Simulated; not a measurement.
# A two-dimensional sheet of Nb₂NF₂ of the M2XT2-fcc type: a line through an energy map

One line of a two-coordinate grid on a two-dimensional sheet of Nb₂NF₂ of the M2XT2-fcc type (5 atoms in the cell): lattice constant a of the sheet (both vectors scaled alike) is varied, at thickness: height of F4 above F5, all heights scaled alike = 4.195 Å.

Method: DFT PBE+D3(BJ), scalar-relativistic, plane waves, PAW.

18 further runs of the same task are left out: 18 set aside as unsound or not needed.

## 1. The system as given

It takes space group P-3m1 (No. 164, trigonal). Conventional cell: a = 2.991 Å, b = 2.991 Å, c = 34.000 Å, α = 90.00°, β = 90.00°, γ = 120.00°. Nb (site symmetry 3m) is surrounded by 3 N at 1.95 Å and 3 F at 2.09 Å. N (site symmetry -3m) is surrounded by 6 Nb at 1.95 Å. Around F (site symmetry 3m) lie 3 Nb at 2.09 Å.

Coordinates:

```
Nb N F
1.0
     2.99100    0.00000    0.00000
    -1.49550    2.59028    0.00000
     0.00000    0.00000   34.00000
Nb N F
2 1 2
Direct
  0.33333 0.66667 0.52683
  0.66667 0.33333 0.47317
  0.00000 0.00000 0.50000
  0.66667 0.33333 0.56169
  0.33333 0.66667 0.43831
```

This is the geometry of the first run shown, built on a cell relaxed beforehand with the same method.

## 2. The scan

Atoms count from 1 in the order of the input.

The lattice constant and the thickness of a sheet are varied, nothing relaxed.

- lattice constant a of the sheet (both vectors scaled alike): 7 values from 2.991 to 3.512 Å
- thickness: height of F4 above F5, all heights scaled alike: 7 values from 4.195 to 5.168 Å

Nothing else is relaxed. Points are written as (first, second).

## 3. The run at (2.991 Å, 4.195 Å)

Along c the cell is not periodic, so the sheet has no images above or below.

File input.yaml:

```yaml
crystal:
  lattice:
    - [2.991, 0.0, 0.0]
    - [-1.4955, 2.5902819827, 0.0]
    - [0.0, 0.0, 34.0]
  atoms:
    - { symbol: Nb, position: [0.3333333333, 0.6666666667, 0.5268289876] }
    - { symbol: Nb, position: [0.6666666667, 0.3333333333, 0.4731710124] }
    - { symbol: "N", position: [0.0, 0.0, 0.5] }
    - { symbol: F, position: [0.6666666667, 0.3333333333, 0.5616911765] }
    - { symbol: F, position: [0.3333333333, 0.6666666667, 0.4383088235] }
  periodic: [true, true, false]
basis:
  ecutwfc: 420
kpoints:
  mp_grid: { grid: [12, 12, 1] }
hamiltonian:
  xc: pbe
  dispersion: d3bj
scf:
  occupations: { method: gaussian, width: 0.1 }
output:
  forces: true
  stress: true
  eigenvalues: true
```

On the command line:

```console
$ dft run input.yaml --threads 1 --pin off --max-ram 3072MiB --backend cpu --events-out ev --progress --plain --runs-dir out
```

Standard output (excerpt; [...] marks lines left out):

```text
Warning: RAYON_NUM_THREADS=1 ignored (pool sized by the plan → 1); use --threads N
[...]
Pseudopotentials: kind: paw
Pseudopotential: Nb, paw, valence charge 13, recommended cutoff 420 eV (normal), Nb.paw
Pseudopotential: N, paw, valence charge 5, recommended cutoff 420 eV (normal), N.paw
Pseudopotential: F, paw, valence charge 7, recommended cutoff 420 eV (normal), F.paw
Functional definition: PBE
[...]
Crystal: 5 atoms, lattice volume = 263.416 Å³
Basis set: ecut = 420 eV, 4997 PW (Γ), exchange–correlation on 40×40×480 points (8 copies of the dense FFT grid, shifted against one another)
Bands: 28, of which v1, the nominal top of the filled ones, is band 23 counted from 1 (22 counted from 0)
Symmetry: 12 space group operations
Space group: P-3m1 (ITA 164), of the structure as read, at distance tolerance 6.4e-5 Å
k-points: 19 of 144
[...]
SCF iter   1: F=—  HF=-11106.109041 eV  |F-HF|=—  |Δ(HF+E_count)|=         —  Δρ=5.40e-3  dr2=4.57e-2  ethr=1.77e-3  ⟨swp⟩=11.9  Hψ=4187  notcnv=0
[...]
SCF iter   7: F=-11106.110796 eV  HF=-11106.110796 eV  |F-HF|=2.13e-7  |Δ(HF+E_count)|=   1.77e-6  Δρ=3.81e-6  dr2=2.29e-8  ethr=2.22e-10  ⟨swp⟩=21.5  Hψ=4092  notcnv=0
[...]
SCF converged after 7 iterations
Free energy (F): -11106.110796 eV
[...]
E sigma→0 (E₀):  -11106.107807 eV
Entropy (-TS):   -0.005978 eV (-1.196 meV/atom)
Fermi energy:    -2.507913 eV
[...]
--- Forces (eV/Å), atoms counted from 1 ---
  atom   1  Nb     0.00000000     0.00000000     5.90673373
  atom   2  Nb    -0.00000000    -0.00000000    -5.90673373
  atom   3  N      0.00000000     0.00000000     0.00000000
  atom   4  F      0.00000000    -0.00000000     3.78263256
  atom   5  F     -0.00000000     0.00000000    -3.78263256
[...]
--- 2D stress c σ (N/m, compression-positive) ---
       61.509521       0.000000       0.000000
       -0.000000      61.509521       0.000000
        0.000000       0.000000       0.000000
  P = ½ c Tr σ = 61.5095 N/m
--- Band table (eV; the first three rows and the last of 19) ---
[...]
  ° read free of the cell's end (the report's vacuum.weakly_bound_levels)
```

Wall time 12 s (1 thread of Intel Xeon Platinum 8259CL at 2.50GHz (Skylake/Cascade Lake), shared host); peak memory 0.55 GiB.

From the log: work function 2.51 eV.

## 4. Point (3.165 Å, 4.195 Å)

Edit input.yaml of step 3 so:

```diff
@@ -2,4 +2,4 @@
   lattice:
-    - [2.991, 0.0, 0.0]
-    - [-1.4955, 2.5902819827, 0.0]
+    - [3.165, 0.0, 0.0]
+    - [-1.5825, 2.740970403, 0.0]
     - [0.0, 0.0, 34.0]
```

On the command line:

```console
$ dft run input.yaml --threads 1 --pin off --max-ram 3072MiB --backend cpu --events-out ev --progress --plain --runs-dir out
```

Standard output (excerpt; [...] marks lines left out):

```text
Warning: RAYON_NUM_THREADS=1 ignored (pool sized by the plan → 1); use --threads N
[...]
[... 5 set-up lines as earlier in the session ...]
[...]
Crystal: 5 atoms, lattice volume = 294.956 Å³
Basis set: ecut = 420 eV, 5705 PW (Γ), exchange–correlation on 48×48×480 points (8 copies of the dense FFT grid, shifted against one another)
Bands: 28, of which v1, the nominal top of the filled ones, is band 23 counted from 1 (22 counted from 0)
[... 1 set-up line as earlier in the session ...]
Space group: P-3m1 (ITA 164), of the structure as read, at distance tolerance 6.7e-5 Å
k-points: 19 of 144
[...]
SCF iter   7: F=-11108.549664 eV  HF=-11108.549664 eV  |F-HF|=2.89e-7  |Δ(HF+E_count)|=   1.59e-6  Δρ=4.16e-6  dr2=3.95e-8  ethr=2.22e-10  ⟨swp⟩=19.2  Hψ=4094  notcnv=0
[...]
SCF converged after 7 iterations
Free energy (F): -11108.549664 eV
[...]
E sigma→0 (E₀):  -11108.538563 eV
Entropy (-TS):   -0.022203 eV (-4.441 meV/atom)
Fermi energy:    -3.007629 eV
[...]
--- Forces (eV/Å), atoms counted from 1 ---
  atom   1  Nb     0.00000000    -0.00000000     2.78200950
  atom   2  Nb    -0.00000000     0.00000000    -2.78200950
  atom   3  N     -0.00000000    -0.00000000     0.00000000
  atom   4  F      0.00000000     0.00000000     2.15198249
  atom   5  F     -0.00000000    -0.00000000    -2.15198249
[...]
--- 2D stress c σ (N/m, compression-positive) ---
       26.093015       0.000000       0.000000
        0.000000      26.093015       0.000000
        0.000000       0.000000       0.000000
  P = ½ c Tr σ = 26.0930 N/m
--- Band table (eV; the first three rows and the last of 19) ---
[...]
  ° read free of the cell's end (the report's vacuum.weakly_bound_levels)
```

It took 11 s on 1 thread of Intel Xeon Platinum 8259CL at 2.50GHz (Skylake/Cascade Lake), shared host; peak memory 0.59 GiB.

From the log: work function 3.01 eV.

## 5. The run at (3.252 Å, 4.195 Å)

Edit input.yaml of step 4 so:

```diff
@@ -2,4 +2,4 @@
   lattice:
-    - [3.165, 0.0, 0.0]
-    - [-1.5825, 2.740970403, 0.0]
+    - [3.252, 0.0, 0.0]
+    - [-1.626, 2.8163146131, 0.0]
     - [0.0, 0.0, 34.0]
```

On the command line:

```console
$ dft run input.yaml --threads 1 --pin off --max-ram 3072MiB --backend cpu --events-out ev --progress --plain --runs-dir out
```

Standard output (excerpt; [...] marks lines left out):

```text
Warning: RAYON_NUM_THREADS=1 ignored (pool sized by the plan → 1); use --threads N
[...]
[... 5 set-up lines as earlier in the session ...]
[...]
Crystal: 5 atoms, lattice volume = 311.394 Å³
Basis set: ecut = 420 eV, 6173 PW (Γ), exchange–correlation on 48×48×480 points (8 copies of the dense FFT grid, shifted against one another)
Bands: 28, of which v1, the nominal top of the filled ones, is band 23 counted from 1 (22 counted from 0)
[... 1 set-up line as earlier in the session ...]
Space group: P-3m1 (ITA 164), of the structure as read, at distance tolerance 6.8e-5 Å
k-points: 19 of 144
[...]
SCF iter   7: F=-11109.137613 eV  HF=-11109.137613 eV  |F-HF|=2.19e-7  |Δ(HF+E_count)|=   9.91e-7  Δρ=2.95e-6  dr2=2.20e-8  ethr=2.22e-10  ⟨swp⟩=17.9  Hψ=3745  notcnv=0
[...]
SCF converged after 7 iterations
Free energy (F): -11109.137613 eV
[...]
E sigma→0 (E₀):  -11109.128410 eV
Entropy (-TS):   -0.018407 eV (-3.681 meV/atom)
Fermi energy:    -3.240754 eV
[...]
--- Forces (eV/Å), atoms counted from 1 ---
  atom   1  Nb     0.00000000     0.00000000     1.74572046
  atom   2  Nb    -0.00000000    -0.00000000    -1.74572046
  atom   3  N      0.00000000     0.00000000     0.00000000
  atom   4  F      0.00000000    -0.00000000     1.55849597
  atom   5  F     -0.00000000     0.00000000    -1.55849597
[...]
--- 2D stress c σ (N/m, compression-positive) ---
       13.275407      -0.000000       0.000000
        0.000000      13.275407       0.000000
        0.000000       0.000000       0.000000
  P = ½ c Tr σ = 13.2754 N/m
--- Band table (eV; the first three rows and the last of 19) ---
[...]
  ° read free of the cell's end (the report's vacuum.weakly_bound_levels)
```

It took 12 s on 1 thread of Intel Xeon Platinum 8259CL at 2.50GHz (Skylake/Cascade Lake), shared host; peak memory 0.57 GiB.

From the log: work function 3.24 eV.

## 6. The run at (3.338 Å, 4.195 Å)

Edit input.yaml of step 5 so:

```diff
@@ -2,4 +2,4 @@
   lattice:
-    - [3.252, 0.0, 0.0]
-    - [-1.626, 2.8163146131, 0.0]
+    - [3.338, 0.0, 0.0]
+    - [-1.669, 2.8907927978, 0.0]
     - [0.0, 0.0, 34.0]
```

On the command line:

```console
$ dft run input.yaml --threads 1 --pin off --max-ram 3072MiB --backend cpu --events-out ev --progress --plain --runs-dir out
```

Standard output (excerpt; [...] marks lines left out):

```text
Warning: RAYON_NUM_THREADS=1 ignored (pool sized by the plan → 1); use --threads N
[...]
[... 5 set-up lines as earlier in the session ...]
[...]
Crystal: 5 atoms, lattice volume = 328.082 Å³
Basis set: ecut = 420 eV, 6473 PW (Γ), exchange–correlation on 48×48×480 points (8 copies of the dense FFT grid, shifted against one another)
Bands: 28, of which v1, the nominal top of the filled ones, is band 23 counted from 1 (22 counted from 0)
[... 1 set-up line as earlier in the session ...]
Space group: P-3m1 (ITA 164), of the structure as read, at distance tolerance 6.9e-5 Å
k-points: 19 of 144
[...]
SCF iter   7: F=-11109.378611 eV  HF=-11109.378611 eV  |F-HF|=8.43e-8  |Δ(HF+E_count)|=   3.09e-7  Δρ=1.28e-6  dr2=3.12e-9  ethr=2.22e-10  ⟨swp⟩=16.7  Hψ=3449  notcnv=0
[...]
SCF converged after 7 iterations
Free energy (F): -11109.378611 eV
[...]
E sigma→0 (E₀):  -11109.369889 eV
Entropy (-TS):   -0.017444 eV (-3.489 meV/atom)
Fermi energy:    -3.464284 eV
[...]
--- Forces (eV/Å), atoms counted from 1 ---
  atom   1  Nb     0.00000000     0.00000000     1.12703478
  atom   2  Nb    -0.00000000    -0.00000000    -1.12703478
  atom   3  N      0.00000000     0.00000000     0.00000000
  atom   4  F      0.00000000    -0.00000000     1.08367254
  atom   5  F     -0.00000000     0.00000000    -1.08367254
[...]
--- 2D stress c σ (N/m, compression-positive) ---
        2.911705      -0.000000       0.000000
       -0.000000       2.911705       0.000000
        0.000000       0.000000       0.000000
  P = ½ c Tr σ = 2.9117 N/m
--- Band table (eV; the first three rows and the last of 19) ---
[...]
  ° read free of the cell's end (the report's vacuum.weakly_bound_levels)
```

Run time: 15 s. Hardware: 1 thread of Intel Xeon Platinum 8259CL at 2.50GHz (Skylake/Cascade Lake), shared host; peak memory 0.61 GiB.

From the log: work function 3.46 eV.

## 7. Grid point (3.425 Å, 4.195 Å)

Edit input.yaml of step 6 so:

```diff
@@ -2,4 +2,4 @@
   lattice:
-    - [3.338, 0.0, 0.0]
-    - [-1.669, 2.8907927978, 0.0]
+    - [3.425, 0.0, 0.0]
+    - [-1.7125, 2.966137008, 0.0]
     - [0.0, 0.0, 34.0]
```

On the command line:

```console
$ dft run input.yaml --threads 1 --pin off --max-ram 3072MiB --backend cpu --events-out ev --progress --plain --runs-dir out
```

Standard output (excerpt; [...] marks lines left out):

```text
Warning: RAYON_NUM_THREADS=1 ignored (pool sized by the plan → 1); use --threads N
[...]
[... 5 set-up lines as earlier in the session ...]
[...]
Crystal: 5 atoms, lattice volume = 345.407 Å³
Basis set: ecut = 420 eV, 6737 PW (Γ), exchange–correlation on 48×48×480 points (8 copies of the dense FFT grid, shifted against one another)
Bands: 28, of which v1, the nominal top of the filled ones, is band 23 counted from 1 (22 counted from 0)
[... 1 set-up line as earlier in the session ...]
Space group: P-3m1 (ITA 164), of the structure as read, at distance tolerance 7.0e-5 Å
k-points: 19 of 144
[...]
SCF iter   7: F=-11109.334399 eV  HF=-11109.334399 eV  |F-HF|=9.61e-8  |Δ(HF+E_count)|=   6.17e-7  Δρ=1.30e-6  dr2=5.18e-9  ethr=2.22e-10  ⟨swp⟩=16.3  Hψ=3542  notcnv=0
[...]
SCF converged after 7 iterations
Free energy (F): -11109.334399 eV
[...]
E sigma→0 (E₀):  -11109.326368 eV
Entropy (-TS):   -0.016063 eV (-3.213 meV/atom)
Fermi energy:    -3.666590 eV
[...]
--- Forces (eV/Å), atoms counted from 1 ---
  atom   1  Nb     0.00000000     0.00000000     0.64529246
  atom   2  Nb    -0.00000000    -0.00000000    -0.64529246
  atom   3  N      0.00000000     0.00000000     0.00000000
  atom   4  F      0.00000000    -0.00000000     0.69491924
  atom   5  F     -0.00000000     0.00000000    -0.69491924
[...]
--- 2D stress c σ (N/m, compression-positive) ---
       -5.324060      -0.000000      -0.000000
       -0.000000      -5.324060       0.000000
        0.000000       0.000000       0.000000
  P = ½ c Tr σ = -5.3241 N/m
--- Band table (eV; the first three rows and the last of 19) ---
[...]
  ° read free of the cell's end (the report's vacuum.weakly_bound_levels)
```

Run time: 13 s. Hardware: 1 thread of Intel Xeon Platinum 8259CL at 2.50GHz (Skylake/Cascade Lake), shared host; peak memory 0.62 GiB.

From the log: work function 3.67 eV.

## 8. What came out

| lattice constant a of the sheet (both vectors scaled alike) (Å) | step | energy (meV/atom) | slope (meV/atom per Å) | work function of the top face (eV) |
| --- | --- | --- | --- | --- |
| 2.991 | 3 | 654 | −3978 | 2.51 |
| 3.078 | – | 362 | −2765 | 2.76 |
| 3.165 | 4 | 166 | −1786 | 3.01 |
| 3.252 | 5 | 48 | −933 | 3.24 |
| 3.338 | 6 | 0 | −210 | 3.46 |
| 3.425 | 7 | 9 | 394 | 3.67 |
| 3.512 | – | 65 | 888 | 3.86 |

Energies count from the lowest point of the line. Rows without a step come from runs not printed here or follow by symmetry. Slopes come from the forces (and the stress, where the cell changes), not from differences of energies.

**Reading.** Along the line the energy is lowest at 3.338 Å. A fit to energies and slopes at the lowest point and its two neighbours puts the minimum at 3.3666 Å, with a curvature of about 7200 meV/atom per Å². The highest point computed, at 2.991 Å, lies 654 meV/atom above the lowest. This is one cut through a surface in two coordinates; the map's lowest point lies off it. Spin polarisation is off in the runs that give these values; a magnetic solution could lie lower.
